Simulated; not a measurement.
# Sn2GeP2: from a guess to a relaxed structure

The task: take a trial cell of Sn2GeP2 to zero force and stress.

Program: an electronic-structure code. Level of theory: DFT PBE, scalar-relativistic, plane waves, PAW. These are calculated values, not measurements.

### Step 1. Starting point

The structure is tetragonal, space group I4/mmm (No. 139). The conventional cell has a = 4.435 Å, b = 4.435 Å, c = 11.637 Å, α = 90.00°, β = 90.00°, γ = 90.00°. Sn (site symmetry 4mm) is surrounded by 4 P at 2.68 Å and 1 Sn at 2.80 Å. Around Ge (site symmetry 4/mmm) lie 8 Sn at 3.43 Å and 8 P at 3.66 Å. 

Coordinates:

```
Sn Ge P
1.0
    -2.21755    2.21755    5.81858
     2.21755   -2.21755    5.81858
     2.21755    2.21755   -5.81858
Sn Ge P
2 1 2
Direct
  0.37990 0.37990 0.00000
  0.62010 0.62010 0.00000
  0.00000 0.00000 0.00000
  0.75000 0.25000 0.50000
  0.25000 0.75000 0.50000
```

Recipe of the guess: species swapped into a database cell of PrMn2Si2 (I4/mmm, No. 139), with Ge on the Pr sites, P on the Mn sites and Sn on the Si sites. Lengths come from tabulated atomic sizes and are only a guess.

### Step 2. The guess as it stands, on a coarse mesh

Input file input.yaml:

```yaml
crystal:
  lattice:
    - [-2.21754821, 2.21754821, 5.81858193]
    - [2.21754821, -2.21754821, 5.81858193]
    - [2.21754821, 2.21754821, -5.81858193]
  atoms:
    - { symbol: Sn, position: [0.37990001, 0.37990001, 0.0] }
    - { symbol: Sn, position: [0.62009999, 0.62009999, 0.0] }
    - { symbol: Ge, position: [0.0, 0.0, 0.0] }
    - { symbol: P, position: [0.75, 0.25, 0.5] }
    - { symbol: P, position: [0.25, 0.75, 0.5] }
basis:
  ecutwfc: 420
kpoints:
  mp_grid: { grid: [6, 6, 6] }
hamiltonian:
  xc: pbe
scf:
  occupations: { method: gaussian, width: 0.1 }
  lower_state_search: "off"
output:
  forces: true
  stress: true
  eigenvalues: true
```

On the command line:

```
> dft run input.yaml --threads 1 --pin off --max-ram 2560MiB --backend cpu --events-out ev --progress --plain --runs-dir out
```

Output, shortened:

```text
[...]
SCF converged after 8 iterations
Free energy (F): -17851.618428 eV
[...]
E sigma→0 (E₀):  -17851.608868 eV
Entropy (-TS):   -0.019121 eV (-3.824 meV/atom)
Fermi energy:    9.340173 eV
[...]
--- Forces (eV/Å), atoms counted from 1 ---
  atom   1  Sn     0.00000000     0.00000000    -0.68013701
  atom   2  Sn     0.00000000     0.00000000     0.68013701
  atom   3  Ge    -0.00000000     0.00000000    -0.00000000
  atom   4  P     -0.00000000     0.00000000     0.00000000
  atom   5  P      0.00000000     0.00000000     0.00000000
[...]
--- Stress (GPa, compression-positive) ---
        2.261274       0.000000       0.000000
        0.000000       2.261274       0.000000
       -0.000000       0.000000       4.060489
  P = ⅓ Tr σ = 2.8610 GPa (28.610 kbar)
--- Band table (eV; the first three rows and the last of 30) ---
[...]
```

Wall time 6.7 s (1 thread of Arm Neoverse V2, shared host); peak memory 0.4 GiB.

From the probe: pressure 2.9 GPa, largest force 0.68 eV/Å, gap on this mesh none (metal). A guess like this is first relaxed loosely on the coarse mesh.

### Step 3. Coarse relaxation

Changes to input.yaml since step 2:

```diff
@@ -24 +24,6 @@
   eigenvalues: true
+relax:
+  adjacent_minimum: "off"
+  f_tol: 0.04
+  max_steps: 70
+  cell: { stress_tol: 0.4 }
```

On the command line:

```
> dft run input.yaml --threads 1 --pin off --max-ram 2560MiB --backend cpu --events-out ev --progress --plain --runs-dir out
```

Output:

```text
Warning: RAYON_NUM_THREADS=1 ignored (pool sized by the plan → 1); use --threads N
basis.fft_grid_basis auto: the FFT boxes are laid along the combinations [[1, 0, 1], [0, 1, 1], [0, 0, 1]] of the cell's own vectors, 4.435, 4.435 and 6.610 Å long. The dense box has 30×30×45 points. Along the cell's own vectors, as sized, it would have 45×45×45, 2.25 times as many. Of the 16 symmetry operations that the crystal satisfies within crystal.symmetry.tolerance (time reversal apart; of a slab, those that keep its plane) the dense box along the cell's own vectors carries 16, and the one as laid loses 12 of those. basis.fft_grid_basis: typed keeps the cell's own vectors: state it where this run's energies or levels are differenced outside the engine with another run's, or held beside a run that keeps those vectors.
Engine: dft, aarch64-unknown-linux-gnu
Pseudopotentials: kind: paw
Pseudopotential: Sn, paw, valence charge 14, recommended cutoff 420 eV (normal), Sn.paw
Pseudopotential: Ge, paw, valence charge 14, recommended cutoff 420 eV (normal), Ge.paw
Pseudopotential: P, paw, valence charge 5, recommended cutoff 420 eV (normal), P.paw
Functional definition: PBE
  parameter kappa = 0.804
  parameter beta = 0.06672455060314922
  exchange = pbe_x(kappa = kappa, mu = beta*pi^2/3)
  correlation = pbe_c(beta = beta)
Crystal: 5 atoms, lattice volume = 114.452 Å³
Basis set: ecut = 420 eV, 2259 PW (Γ), FFT grids on a1+a3, a2+a3, a3, exchange–correlation on 60×60×90 points (8 copies of the dense FFT grid, shifted against one another)
Bands: 32, of which v1, the nominal top of the filled ones, is band 26 counted from 1 (25 counted from 0)
Symmetry: 16 space group operations
Space group: I4/mmm (ITA 139), of the structure as read, at distance tolerance 4.9e-5 Å
k-points: 30 of 216
Non-local potential: Sn, projectors of the file, l = 0: 2, l = 1: 2, l = 2: 2, l = 3: 2
Non-local potential: Ge, projectors of the file, l = 0: 2, l = 1: 2, l = 2: 3, l = 3: 1
Non-local potential: P, projectors of the file, l = 0: 2, l = 1: 2, l = 2: 2
PAW form: soft (Blöchl's): semilocal exchange-correlation on the pseudo side does not see the compensation charge
PAW one-centre angular grid: Sn, 590 points (default); XC on 64 Gauss nodes
PAW one-centre angular grid: Ge, 590 points (default); XC on 64 Gauss nodes
PAW one-centre angular grid: P, 110 points (default); XC on 64 Gauss nodes
Initial density: superposition of atomic densities (neutral atoms: chi_scale 0, normalization atom), corrected by the library's trained network
Initial wavefunctions: pseudopotential atomic-orbital guess
Functional: x = pbe(κ = 0.804, μ = 0.2195149727645171), c = pbe(β = 0.06672455060314922)
SCF iter   1: F=—  HF=-17851.625972 eV  |F-HF|=—  |Δ(HF+E_count)|=         —  Δρ=2.88e-3  dr2=1.86e-2  ethr=1.77e-3  ⟨swp⟩=8.0  Hψ=4679  notcnv=0
preconditioner: auto → Kerker (q_TF=auto, 2.392 Å⁻¹)  [metal: Δε(μ)=0.004 eV  Ē_g=15.168 eV  σ=0.100 eV  W_gap=0.02  n_scr=32 (ndim 8)  ℏωp=22.5 eV  f_vac=0.000  D(μ)=3.78/eV (n_scr^D=32)]
SCF iter   2: F=—  HF=-17851.620488 eV  |F-HF|=—  |Δ(HF+E_count)|=   5.48e-3  Δρ=1.78e-3  dr2=9.28e-3  ethr=3.59e-5  ⟨swp⟩=2.0  Hψ=1774  notcnv=0
SCF iter   3: F=—  HF=-17851.618978 eV  |F-HF|=—  |Δ(HF+E_count)|=   1.51e-3  Δρ=8.12e-4  dr2=9.92e-4  ethr=1.78e-5  ⟨swp⟩=2.0  Hψ=1712  notcnv=0
SCF iter   4: F=—  HF=-17851.618454 eV  |F-HF|=—  |Δ(HF+E_count)|=   5.24e-4  Δρ=3.62e-4  dr2=1.61e-4  ethr=1.91e-6  ⟨swp⟩=2.0  Hψ=1719  notcnv=0
SCF iter   5: F=—  HF=-17851.618427 eV  |F-HF|=—  |Δ(HF+E_count)|=   2.70e-5  Δρ=1.50e-4  dr2=3.24e-5  ethr=3.10e-7  ⟨swp⟩=2.0  Hψ=1697  notcnv=0
SCF iter   6: F=—  HF=-17851.618429 eV  |F-HF|=—  |Δ(HF+E_count)|=   2.20e-6  Δρ=7.00e-5  dr2=7.37e-6  ethr=6.23e-8  ⟨swp⟩=2.0  Hψ=1709  notcnv=0
SCF iter   7: F=—  HF=-17851.618428 eV  |F-HF|=—  |Δ(HF+E_count)|=   6.20e-7  Δρ=2.19e-5  dr2=5.44e-7  ethr=1.42e-8  ⟨swp⟩=2.0  Hψ=1713  notcnv=0
SCF iter   8: F=-17851.618428 eV  HF=-17851.618428 eV  |F-HF|=4.31e-9  |Δ(HF+E_count)|=   5.14e-8  Δρ=3.36e-6  dr2=1.51e-8  ethr=1.92e-10  ⟨swp⟩=9.9  Hψ=4756  notcnv=0
SCF 1 converged in 8 iterations: F = -17851.618428 eV  dr2 = 1.51e-8
relax step   1: F+E_penalty+E_count = -17851.61842813 eV  Δ(F+E_penalty+E_count) = +0.000e0 eV  max|allowed force component| = 6.801e-1 eV/Å  Δτ_max = 0.0000 Å  P = +2.861 GPa  Ω = 114.452 Å³  (8 SCF iters, dr2 threshold 1.00e-7 eV, accepted)
Crystal: 5 atoms, lattice volume = 123.393 Å³
Basis set: ecut = 420 eV, 2453 PW (Γ), FFT grids on a1+a3, a2+a3, a3, exchange–correlation on 60×60×90 points (8 copies of the dense FFT grid, shifted against one another)
Initial density: handed on by an earlier stage of this run
Initial wavefunctions: those handed on with the density
iter 1 solved again at ethr=3.64e-4 eV; its pass at ethr=3.10e-3 eV (dr2=1.89e-1 eV) is discarded
SCF iter   1: F=—  HF=-17851.742490 eV  |F-HF|=—  |Δ(HF+E_count)|=         —  Δρ=7.62e-3  dr2=1.93e-1  ethr=3.64e-4  ⟨swp⟩=1.7  Hψ=5603  notcnv=0
preconditioner: auto → Kerker (q_TF=auto, 2.362 Å⁻¹)  [metal: Δε(μ)=0.043 eV  Ē_g=15.004 eV  σ=0.100 eV  W_gap=0.24  n_scr=32 (ndim 8)  ℏωp=21.7 eV  f_vac=0.000  D(μ)=3.68/eV (n_scr^D=32)]
SCF iter   2: F=—  HF=-17851.719017 eV  |F-HF|=—  |Δ(HF+E_count)|=   2.35e-2  Δρ=3.54e-3  dr2=3.17e-2  ethr=3.64e-4  ⟨swp⟩=1.6  Hψ=981  notcnv=0
SCF iter   3: F=—  HF=-17851.714858 eV  |F-HF|=—  |Δ(HF+E_count)|=   4.16e-3  Δρ=9.26e-4  dr2=1.27e-3  ethr=6.10e-5  ⟨swp⟩=1.8  Hψ=1101  notcnv=0
SCF iter   4: F=—  HF=-17851.714864 eV  |F-HF|=—  |Δ(HF+E_count)|=   6.00e-6  Δρ=3.41e-4  dr2=1.92e-4  ethr=2.44e-6  ⟨swp⟩=2.0  Hψ=1803  notcnv=0  defer=1
SCF iter   5: F=—  HF=-17851.714836 eV  |F-HF|=—  |Δ(HF+E_count)|=   2.81e-5  Δρ=1.15e-4  dr2=3.77e-5  ethr=3.70e-7  ⟨swp⟩=2.0  Hψ=1698  notcnv=0  defer=1
SCF iter   6: F=—  HF=-17851.714833 eV  |F-HF|=—  |Δ(HF+E_count)|=   2.66e-6  Δρ=4.01e-5  dr2=4.02e-6  ethr=7.25e-8  ⟨swp⟩=2.7  Hψ=1654  notcnv=0  defer=1
SCF iter   7: F=—  HF=-17851.714834 eV  |F-HF|=—  |Δ(HF+E_count)|=   3.04e-7  Δρ=1.38e-5  dr2=6.92e-7  ethr=9.62e-10  ⟨swp⟩=9.5  Hψ=4863  notcnv=0
SCF iter   8: F=-17851.714834 eV  HF=-17851.714834 eV  |F-HF|=5.55e-9  |Δ(HF+E_count)|=   4.55e-8  Δρ=4.50e-6  dr2=3.70e-8  ethr=9.62e-10  ⟨swp⟩=4.7  Hψ=2996  notcnv=0
SCF 2 converged in 8 iterations: F = -17851.714834 eV  dr2 = 3.70e-8
relax step   2: F+E_penalty+E_count = -17851.71483373 eV  Δ(F+E_penalty+E_count) = -9.641e-2 eV  max|allowed force component| = 2.831e-1 eV/Å  Δτ_max = 0.1259 Å  P = +0.250 GPa  Ω = 123.393 Å³  energy of the carried Pulay correction = -2.000e-3 eV  (8 SCF iters, dr2 threshold 5.00e-7 eV, accepted)
Crystal: 5 atoms, lattice volume = 123.154 Å³
Basis set: ecut = 420 eV, 2427 PW (Γ), FFT grids on a1+a3, a2+a3, a3, exchange–correlation on 60×60×90 points (8 copies of the dense FFT grid, shifted against one another)
iter 1 solved again at ethr=9.49e-6 eV; its pass at ethr=3.10e-3 eV (dr2=4.94e-3 eV) is discarded
SCF iter   1: F=—  HF=-17851.731486 eV  |F-HF|=—  |Δ(HF+E_count)|=         —  Δρ=1.37e-3  dr2=4.72e-3  ethr=9.49e-6  ⟨swp⟩=2.2  Hψ=5741  notcnv=0
preconditioner: auto → Kerker (q_TF=auto, 2.363 Å⁻¹)  [metal: Δε(μ)=0.010 eV  Ē_g=14.917 eV  σ=0.100 eV  W_gap=0.06  n_scr=32 (ndim 8)  ℏωp=21.7 eV  f_vac=0.000  D(μ)=4.92/eV (n_scr^D=32)]
SCF iter   2: F=—  HF=-17851.730926 eV  |F-HF|=—  |Δ(HF+E_count)|=   5.60e-4  Δρ=6.53e-4  dr2=6.13e-4  ethr=9.07e-6  ⟨swp⟩=1.2  Hψ=970  notcnv=0
SCF iter   3: F=—  HF=-17851.730872 eV  |F-HF|=—  |Δ(HF+E_count)|=   5.41e-5  Δρ=2.06e-4  dr2=4.69e-5  ethr=1.18e-6  ⟨swp⟩=1.7  Hψ=1134  notcnv=0
SCF iter   4: F=—  HF=-17851.730896 eV  |F-HF|=—  |Δ(HF+E_count)|=   2.44e-5  Δρ=6.88e-5  dr2=6.94e-6  ethr=9.02e-8  ⟨swp⟩=2.0  Hψ=1752  notcnv=0
SCF iter   5: F=—  HF=-17851.730894 eV  |F-HF|=—  |Δ(HF+E_count)|=   2.55e-6  Δρ=2.09e-5  dr2=6.05e-7  ethr=1.33e-8  ⟨swp⟩=2.0  Hψ=1735  notcnv=0
SCF iter   6: F=-17851.730894 eV  HF=-17851.730894 eV  |F-HF|=4.31e-9  |Δ(HF+E_count)|=   1.40e-7  Δρ=5.01e-6  dr2=5.73e-8  ethr=9.62e-10  ⟨swp⟩=7.0  Hψ=3898  notcnv=0
SCF 3 converged in 6 iterations: F = -17851.730894 eV  dr2 = 5.73e-8
relax step   3: F+E_penalty+E_count = -17851.73089382 eV  Δ(F+E_penalty+E_count) = -1.606e-2 eV  max|allowed force component| = 6.380e-2 eV/Å  Δτ_max = 0.0233 Å  P = -0.112 GPa  Ω = 123.154 Å³  energy of the carried Pulay correction = -1.949e-3 eV  (6 SCF iters, dr2 threshold 5.00e-7 eV, accepted)
[... from here on, the SCF cycles and remarks between the steps are left out ...]
relax step   4: F+E_penalty+E_count = -17851.75644676 eV  Δ(F+E_penalty+E_count) = -2.555e-2 eV  max|allowed force component| = 3.935e-1 eV/Å  Δτ_max = 0.0257 Å  P = -0.556 GPa  Ω = 122.700 Å³  energy of the carried Pulay correction = -1.851e-3 eV  (6 SCF iters, dr2 threshold 5.00e-7 eV, accepted)
relax step   5: F+E_penalty+E_count = -17851.88730729 eV  Δ(F+E_penalty+E_count) = -1.309e-1 eV  max|allowed force component| = 1.182e0 eV/Å  Δτ_max = 0.0019 Å  P = -1.013 GPa  Ω = 122.538 Å³  energy of the carried Pulay correction = -1.816e-3 eV  (7 SCF iters, dr2 threshold 5.00e-7 eV, accepted)
relax step   6: F+E_penalty+E_count = -17852.10168898 eV  Δ(F+E_penalty+E_count) = -2.144e-1 eV  max|allowed force component| = 1.603e0 eV/Å  Δτ_max = 0.0426 Å  P = -1.368 GPa  Ω = 122.697 Å³  energy of the carried Pulay correction = -1.850e-3 eV  (7 SCF iters, dr2 threshold 5.00e-7 eV, accepted)
relax step   7: F+E_penalty+E_count = -17852.56201452 eV  Δ(F+E_penalty+E_count) = -4.603e-1 eV  max|allowed force component| = 6.231e-1 eV/Å  Δτ_max = 0.1789 Å  P = -2.676 GPa  Ω = 124.368 Å³  energy of the carried Pulay correction = -2.209e-3 eV  (8 SCF iters, dr2 threshold 5.00e-7 eV, accepted)
relax step   8: F+E_penalty+E_count = -17852.81643130 eV  Δ(F+E_penalty+E_count) = -2.544e-1 eV  max|allowed force component| = 4.051e-1 eV/Å  Δτ_max = 0.0745 Å  P = -1.540 GPa  Ω = 119.665 Å³  energy of the carried Pulay correction = -1.185e-3 eV  (7 SCF iters, dr2 threshold 5.00e-7 eV, accepted)
relax step   9: F+E_penalty+E_count = -17852.88363378 eV  Δ(F+E_penalty+E_count) = -6.720e-2 eV  max|allowed force component| = 2.144e-1 eV/Å  Δτ_max = 0.0767 Å  P = +1.333 GPa  Ω = 114.168 Å³  energy of the carried Pulay correction = +6.601e-5 eV  (7 SCF iters, dr2 threshold 5.00e-7 eV, accepted)
relax step  10: F+E_penalty+E_count = -17852.74353843 eV  Δ(F+E_penalty+E_count) = +1.401e-1 eV  max|allowed force component| = 1.014e-1 eV/Å  Δτ_max = 0.0668 Å  P = -3.842 GPa  Ω = 123.480 Å³  energy of the carried Pulay correction = -2.019e-3 eV  (7 SCF iters, dr2 threshold 5.00e-7 eV, rejected (line search))
relax step  11: F+E_penalty+E_count = -17852.89644243 eV  Δ(F+E_penalty+E_count) = -1.281e-2 eV  max|allowed force component| = 1.070e-1 eV/Å  Δτ_max = 0.0042 Å  P = -0.423 GPa  Ω = 117.398 Å³  energy of the carried Pulay correction = -6.761e-4 eV  (9 SCF iters, accepted)
relax step  12: F+E_penalty+E_count = -17852.89859346 eV  Δ(F+E_penalty+E_count) = -2.151e-3 eV  max|allowed force component| = 2.349e-2 eV/Å  Δτ_max = 0.0165 Å  P = +0.044 GPa  Ω = 116.702 Å³  energy of the carried Pulay correction = -5.180e-4 eV  (4 SCF iters, dr2 threshold 5.00e-7 eV, accepted)
relax step  13: F+E_penalty+E_count = -17852.93869407 eV  Δ(F+E_penalty+E_count) = -4.010e-2 eV  max|allowed force component| = 1.949e-2 eV/Å  Δτ_max = 0.0000 Å  P = +0.524 GPa  Ω = 116.702 Å³  stress off target by 8.12e-1 GPa  SCF on the basis re-selected at this cell (its energy is not comparable with the rows above)  (8 SCF iters)
relax step  14: F+E_penalty+E_count = -17852.94269188 eV  Δ(F+E_penalty+E_count) = -3.998e-3 eV  max|allowed force component| = 1.196e-2 eV/Å  Δτ_max = 0.0099 Å  P = +0.183 GPa  Ω = 117.424 Å³  energy of the carried Pulay correction = -1.785e-4 eV  (5 SCF iters, dr2 threshold 5.00e-7 eV, accepted)
iter 1 solved again at ethr=7.68e-7 eV; its pass at ethr=3.10e-3 eV (dr2=3.99e-4 eV) is discarded
SCF iter   1: F=—  HF=-17852.942177 eV  |F-HF|=—  |Δ(HF+E_count)|=         —  Δρ=2.34e-4  dr2=1.59e-6  ethr=7.68e-7  ⟨swp⟩=3.4  Hψ=6845  notcnv=0
preconditioner: auto → Kerker (q_TF=auto, 2.382 Å⁻¹)  [metal: Δε(μ)=0.034 eV  Ē_g=15.247 eV  σ=0.100 eV  W_gap=0.19  n_scr=22 (ndim 8)  ℏωp=22.2 eV  f_vac=0.000  D(μ)=2.67/eV (n_scr^D=14)]
SCF iter   2: F=—  HF=-17852.942685 eV  |F-HF|=—  |Δ(HF+E_count)|=   5.08e-4  Δρ=1.19e-4  dr2=5.39e-7  ethr=3.05e-9  ⟨swp⟩=3.1  Hψ=2125  notcnv=0
SCF iter   3: F=—  HF=-17852.942860 eV  |F-HF|=—  |Δ(HF+E_count)|=   1.75e-4  Δρ=5.56e-6  dr2=5.62e-8  ethr=1.04e-9  ⟨swp⟩=2.1  Hψ=1172  notcnv=0
SCF iter   4: F=—  HF=-17852.942860 eV  |F-HF|=—  |Δ(HF+E_count)|=   8.27e-9  Δρ=3.49e-6  dr2=1.74e-8  ethr=1.08e-10  ⟨swp⟩=2.0  Hψ=1734  notcnv=0
SCF iter   5: F=-17852.942860 eV  HF=-17852.942860 eV  |F-HF|=1.59e-9  |Δ(HF+E_count)|=   7.12e-8  Δρ=1.16e-6  dr2=1.89e-9  ethr=6.15e-12  ⟨swp⟩=5.2  Hψ=4457  notcnv=0
SCF 15 converged in 5 iterations: F = -17852.942860 eV  dr2 = 1.89e-9
relax step  15: F+E_penalty+E_count = -17852.94286015 eV  Δ(F+E_penalty+E_count) = -1.683e-4 eV  max|allowed force component| = 1.180e-2 eV/Å  Δτ_max = 0.0000 Å  P = +0.181 GPa  Ω = 117.424 Å³  stress off target by 3.09e-1 GPa  SCF on the basis re-selected at this cell (its energy is not comparable with the rows above)  (5 SCF iters)
basis re-selected at this cell: Δ(F+E_penalty+E_count) = -1.683e-4 eV, ΔP = -0.002 GPa vs the last step (what re-selecting the basis moved, of the pressure what is left beyond the Pulay correction that the steps carried, after the strain that the cell walked since its last selection, with what the two solves' SCF thresholds leave and, on support functions, any second-order correction that the steps lacked; it is no measure of the basis error at this ecutwfc). This SCF's stress stands 3.09e-1 GPa from its target on what of the cell is left free (relax.cell.stress_tol is 4.00e-1 GPa) and its largest allowed force component is 1.18e-2 eV/Å (relax.f_tol is 4.00e-2 eV/Å): within both
SCF converged after 5 iterations
Free energy (F): -17852.942860 eV
Harris-Foulkes:  -17852.942860 eV  (|F-HF|=1.59e-9)
Internal energy: -17852.929511 eV  (E = F + TS)
E sigma→0 (E₀):  -17852.936185 eV
Entropy (-TS):   -0.013349 eV (-2.670 meV/atom)
Fermi energy:    8.882062 eV
--- Per-component energies (eV) ---
  E_band       = -336.956369
  E_kinetic    = 619.310193
  E_local      = -4569.372222  (includes V_loc(G=0)·N_el)
  E_nonlocal   = 417.214602
  E_hartree    = 2301.551839
  E_xc         = -960.242006
  E_vxc        = -373.849205  (∫ρ·V_xc dr)
  E_paw        = -11428.892034  (= ΣΔE_a)
  E_vpaw       = -1033.362889  (= ΣTr[D̂ρ^β])
  E_aug_tail   = 0.000268  (compensation charges beyond the density's cutoff)
  E_ewald      = -4232.500151
  E_smearing   = -0.013349  (= −TS)
  E_closure    = 0.000000  (closes the sum)
  Σ components = -17852.942860   (vs F -17852.942860, Δ=0.00e0)
--- Forces (eV/Å), atoms counted from 1 ---
  atom   1  Sn     0.00000000    -0.00000000     0.01179995
  atom   2  Sn    -0.00000000    -0.00000000    -0.01179995
  atom   3  Ge     0.00000000     0.00000000     0.00000000
  atom   4  P      0.00000000    -0.00000000     0.00000000
  atom   5  P     -0.00000000    -0.00000000     0.00000000
  max |Σ_I F_I| component: 8.33e-17 eV/Å
--- Stress (GPa, compression-positive) ---
        0.309041      -0.000000       0.000000
       -0.000000       0.309041       0.000000
        0.000000       0.000000      -0.074029
  P = ⅓ Tr σ = 0.1814 GPa (1.814 kbar)
--- Band table (eV; the first three rows and the last of 30) ---
  k-point 0: bands = ["-16.4754", "-16.4726", "-16.4356", "-16.4356", "-16.4329", "-12.7978", "-12.6723", "-12.6691", "-12.6691", "-12.6398", "-12.6320", "-12.5835", "-12.5736", "-12.5736", "-12.5037", "-3.8703", "-0.1304", "1.7076", "2.9864", "4.0563", "4.0662", "4.0662", "5.5932", "6.6273", "6.6273", "7.2765", "7.9116", "7.9116", "8.6322", "12.4687", "12.5005", "13.9896"]
  k-point 1: bands = ["-16.4754", "-16.4725", "-16.4356", "-16.4356", "-16.4329", "-12.7972", "-12.6742", "-12.6692", "-12.6644", "-12.6422", "-12.6262", "-12.5924", "-12.5745", "-12.5667", "-12.5027", "-3.5765", "-0.5561", "1.5098", "1.9444", "3.0857", "5.0096", "5.1756", "6.0197", "6.0747", "6.3957", "7.1143", "8.6795", "9.3862", "9.7258", "11.5841", "12.4571", "13.3346"]
  k-point 2: bands = ["-16.4755", "-16.4723", "-16.4357", "-16.4356", "-16.4329", "-12.7955", "-12.6812", "-12.6687", "-12.6478", "-12.6477", "-12.6185", "-12.6010", "-12.5770", "-12.5613", "-12.5015", "-2.7161", "-1.1682", "0.5976", "1.0471", "1.6959", "5.2016", "6.1890", "6.2064", "7.1007", "7.9133", "8.6169", "9.4766", "9.9781", "10.7467", "10.9541", "12.0385", "12.0935"]
  k-point 29: bands = ["-16.4754", "-16.4726", "-16.4355", "-16.4355", "-16.4329", "-12.7963", "-12.6855", "-12.6792", "-12.6792", "-12.6271", "-12.6197", "-12.5957", "-12.5617", "-12.5617", "-12.5075", "-3.2085", "-0.2687", "0.0706", "1.0589", "3.4166", "3.4166", "6.6028", "7.0877", "7.0877", "8.5193", "8.6571", "9.5470", "9.7793", "10.1780", "10.1780", "12.8543", "12.8543"]
--- Relaxed structure (13 steps of the walk, 12 accepted, 2 SCFs on fresh bases) ---
  F+E_penalty+E_count = -17852.94286015 eV   max|allowed force component| = 1.180e-2 eV/Å   (the final SCF, on the basis selected at the relaxed cell)
  cell:  # Å, volume = 117.4241 Å³
    - [-2.573712015782022, 2.573712015782022, 4.43177117270341]
    - [2.573712015782022, -2.573712015782022, 4.43177117270341]
    - [2.573712015782022, 2.573712015782022, -4.43177117270341]
  atoms:
    - { symbol: Sn, position: [0.3384728654497544, 0.3384728654497544, -2.261491710397002e-34] }
    - { symbol: Sn, position: [0.6615271345502457, 0.6615271345502457, -2.5024407608148184e-34] }
    - { symbol: Ge, position: [1.3937815687320871e-18, 1.393781568732087e-18, -1.08935079734471e-34] }
    - { symbol: P, position: [0.7499999999999999, 0.25000000000000006, 0.49999999999999994] }
    - { symbol: P, position: [0.25000000000000006, 0.7499999999999999, 0.49999999999999994] }
```

It took 1.8 min on 1 thread of Arm Neoverse V2, shared host; peak memory 0.43 GiB.

Step by step:

```csv
step,energy from step 1 (eV/cell),largest force component (eV/Å),pressure (GPa),volume (Å³)
1,0.0000,0.6801,2.86,114.45
2,-0.0964,0.2831,0.25,123.39
3,-0.1125,0.0638,-0.11,123.15
4,-0.1380,0.3935,-0.56,122.70
5,-0.2689,1.1815,-1.01,122.54
6,-0.4833,1.6032,-1.37,122.70
7,-0.9436,0.6231,-2.68,124.37
8,-1.1980,0.4051,-1.54,119.66
9,-1.2652,0.2144,1.33,114.17
10,-1.1251,0.1014,-3.84,123.48
11,-1.2780,0.1070,-0.42,117.40
12,-1.2802,0.0235,0.04,116.70
13,-1.3203,0.0195,0.52,116.70
14,-1.3243,0.0120,0.18,117.42
15,-1.3244,0.0118,0.18,117.42
```

Step 1 is the start. Steps 13, 15 each repeat the geometry before them on a plane-wave basis chosen anew, so the energy can jump there without any move. Step 10 was tried and not accepted.

Lengths and angles in the start's conventional setting:

|  | before | after | change |
| --- | --- | --- | --- |
| a (Å) | 4.435 | 5.147 | +16.1 % |
| b (Å) | 4.435 | 5.147 | +16.1 % |
| c (Å) | 11.637 | 8.864 | -23.8 % |
| volume (Å³/atom) | 22.89 | 23.48 | +2.6 % |
| shortest distance (Å) | 2.684 | 2.691 | +0.3 % |
| space group (0.01 Å) | I4/mmm | I4/mmm | same |

Forces and stress were held to the start's 16 operations: a distortion of lower symmetry was not tested.

[end of part 1 of 2]
